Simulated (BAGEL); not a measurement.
# CH3BBrF (SMILES CB(F)Br): HF/3-21G (density fitting with qzvpp-jkfit)

What is the vertical singlet–triplet gap of CH3BBrF at HF/3-21G (density fitting with qzvpp-jkfit)? 

The results are computed with BAGEL 1.2.2.

6 further runs of the same task are left out: 4 that didn't finish, 2 set aside as unsound or not needed. Runs told in other sessions of the task aren't counted.

### Step 1. The molecule

The species is CH3BBrF (7 atoms), meant as a singlet with charge 0. SMILES: `CB(F)Br`. The coordinates come from a PBE0-D4/def2-TZVP relaxation.

Bond lengths: C1–B2 1.552 Å, B2–F3 1.318 Å, B2–Br4 1.925 Å, C1–H5 1.088 Å, C1–H6 1.096 Å, C1–H7 1.095 Å. Angles: C1–B2–F3 120.7°, C1–B2–Br4 123.2°, F3–B2–Br4 116.1°, B2–C1–H5 113.9°, B2–C1–H6 109.2°, B2–C1–H7 109.4°, H5–C1–H6 108.9°, H5–C1–H7 109.1°, H6–C1–H7 106.0°.

### Step 2. A single-point energy at HF/3-21G (density fitting with qzvpp-jkfit)

Contents of hf.json:

```json
{ "bagel": [

{
  "title": "molecule",
  "basis": "3-21g",
  "df_basis": "qzvpp-jkfit",
  "angstrom": true,
  "geometry": [
    { "atom": "C", "xyz": [      -0.030200,       0.733400,      -0.071900 ] },
    { "atom": "B", "xyz": [       0.132700,      -0.795400,       0.136500 ] },
    { "atom": "F", "xyz": [       1.023100,      -1.268700,       0.985300 ] },
    { "atom": "Br", "xyz": [      -0.923700,      -2.104500,      -0.798900 ] },
    { "atom": "H", "xyz": [      -0.783100,       0.999600,      -0.810600 ] },
    { "atom": "H", "xyz": [      -0.288900,       1.202500,       0.883700 ] },
    { "atom": "H", "xyz": [       0.931400,       1.165100,      -0.369800 ] }
  ]
},

{ "title": "hf" },

{ "title": "print", "file": "orbitals.molden", "orbitals": true }

]}
```

On the command line:

```sh
$ BAGEL_NUM_THREADS=1 BAGEL hf.json > hf.out
```

The program printed:

```text
* using 1 threads per process

  ===============================================================
  ===============================================================

  *** Geometry ***

  { "atom" : "C", "xyz" : [     -0.057070,      1.385925,     -0.135871 ] },
  { "atom" : "B", "xyz" : [      0.250767,     -1.503088,      0.257948 ] },
  { "atom" : "F", "xyz" : [      1.933379,     -2.397496,      1.861947 ] },
  { "atom" : "Br", "xyz" : [     -1.745540,     -3.976929,     -1.509702 ] },
  { "atom" : "H", "xyz" : [     -1.479845,      1.888970,     -1.531812 ] },
  { "atom" : "H", "xyz" : [     -0.545942,      2.272396,      1.669951 ] },
  { "atom" : "H", "xyz" : [      1.760091,      2.201720,     -0.698821 ] },

  Number of auxiliary basis functions:      547

  Since a DF basis is specified, we compute 2- and 3-index integrals:
    o Being stored without compression. Storage requirement is 0.013 GB

  Number of basis functions:       55
  Number of electrons      :       58

    * METHOD: MOLECULE                             0.21

  *** RHF ***

  === Nuclear Repulsion ===
   218.1358070550

      * DIIS with orbital gradients will be used.

  === RHF iteration (3-21g) ===
      0      -2722.90159306          0.02007694           0.05
      1      -2722.98435037          0.01055424           0.05
      2      -2723.00553114          0.00143279           0.05
      3      -2723.00626344          0.00038253           0.05
      4      -2723.00631889          0.00006241           0.05
      5      -2723.00632147          0.00001336           0.05
      6      -2723.00632159          0.00000493           0.05
      7      -2723.00632160          0.00000150           0.05
      8      -2723.00632160          0.00000045           0.05
      9      -2723.00632160          0.00000018           0.05
     10      -2723.00632160          0.00000004           0.05
     11      -2723.00632160          0.00000001           0.05
     12      -2723.00632160          0.00000000           0.06
    * SCF iteration converged.

    * Permanent dipole moment:
           (   -0.039854,    -0.837757,    -0.008650) a.u.

    * METHOD: HF                                   0.83

    * METHOD: PRINT                                0.01

  ===============================================================
```

It took 1.2 s on 1 thread of Arm Neoverse V2, shared host.

### Step 3. The triplet

Contents of calc.json:

```json
{ "bagel" : [

{
  "title" : "molecule",
  "basis" : "3-21g",
  "df_basis" : "qzvpp-jkfit",
  "angstrom" : true,
  "geometry" : [
    { "atom" : "C", "xyz" : [      -0.030200,       0.733400,      -0.071900 ] },
    { "atom" : "B", "xyz" : [       0.132700,      -0.795400,       0.136500 ] },
    { "atom" : "F", "xyz" : [       1.023100,      -1.268700,       0.985300 ] },
    { "atom" : "Br", "xyz" : [      -0.923700,      -2.104500,      -0.798900 ] },
    { "atom" : "H", "xyz" : [      -0.783100,       0.999600,      -0.810600 ] },
    { "atom" : "H", "xyz" : [      -0.288900,       1.202500,       0.883700 ] },
    { "atom" : "H", "xyz" : [       0.931400,       1.165100,      -0.369800 ] }
  ]
},

{
  "title" : "uhf",
  "charge" : 0,
  "nopen" : 2
},

{
  "title" : "print",
  "file" : "orbitals.molden",
  "orbitals" : true
}

]}
```

On the command line:

```sh
$ BAGEL_NUM_THREADS=1 BAGEL calc.json > calc.out
```

The program printed:

```text
* using 1 threads per process

  ===============================================================
  ===============================================================

  *** Geometry ***

  { "atom" : "C", "xyz" : [     -0.057070,      1.385925,     -0.135871 ] },
  { "atom" : "B", "xyz" : [      0.250767,     -1.503088,      0.257948 ] },
  { "atom" : "F", "xyz" : [      1.933379,     -2.397496,      1.861947 ] },
  { "atom" : "Br", "xyz" : [     -1.745540,     -3.976929,     -1.509702 ] },
  { "atom" : "H", "xyz" : [     -1.479845,      1.888970,     -1.531812 ] },
  { "atom" : "H", "xyz" : [     -0.545942,      2.272396,      1.669951 ] },
  { "atom" : "H", "xyz" : [      1.760091,      2.201720,     -0.698821 ] },

  Number of auxiliary basis functions:      547

  Since a DF basis is specified, we compute 2- and 3-index integrals:
    o Being stored without compression. Storage requirement is 0.013 GB

  Number of basis functions:       55
  Number of electrons      :       58

    * METHOD: MOLECULE                             0.21

  *** Open-shell HF ***

  === Nuclear Repulsion ===
   218.1358070550

      * DIIS with orbital gradients will be used.

  === UHF iteration (3-21g) ===
      0      -2722.64908404          0.03824877           0.11
      1      -2722.73404647          0.02034090           0.10
      2      -2722.75343091          0.01153736           0.10
      3      -2722.76131216          0.00191556           0.10
      4      -2722.76382655          0.00124621           0.10
      5      -2722.76543841          0.00106928           0.10
      6      -2722.76711820          0.00072876           0.10
      7      -2722.76775740          0.00064336           0.10
      8      -2722.76884360          0.00039283           0.10
      9      -2722.76899578          0.00024411           0.10
[... 25 lines of this table left out ...]
     35      -2722.76906029          0.00000002           0.10
     36      -2722.76906029          0.00000001           0.10
     37      -2722.76906029          0.00000001           0.10
     38      -2722.76906029          0.00000001           0.11
    * SCF iteration converged.

    * S^2 (UHF) is 2.0115

    * Permanent dipole moment:
           (    1.122225,     0.842680,     1.011447) a.u.

    * METHOD: UHF                                  4.16

    * METHOD: PRINT                                0.01

  ===============================================================
```

Wall time 4.5 s (1 thread of Arm Neoverse V2, shared host).

### Step 4. Outcome

At HF/3-21G (density fitting with qzvpp-jkfit):

| quantity | value |
| --- | --- |
| singlet: total energy | -2723.00632 Eh |
| singlet: dipole moment | 2.13 D |
| singlet: HOMO energy | -11.23 eV |
| singlet: LUMO energy | 3.39 eV |
| singlet: HOMO–LUMO gap | 14.63 eV |
| triplet: total energy | -2722.76906 Eh |
| triplet: dipole moment | 4.40 D |
| triplet: ⟨S²⟩ | 2.011 |
| vertical energy of the triplet above the singlet | 6.456 eV |

In words: At this shape the triplet lies 6.46 eV (623 kJ/mol) above the singlet.
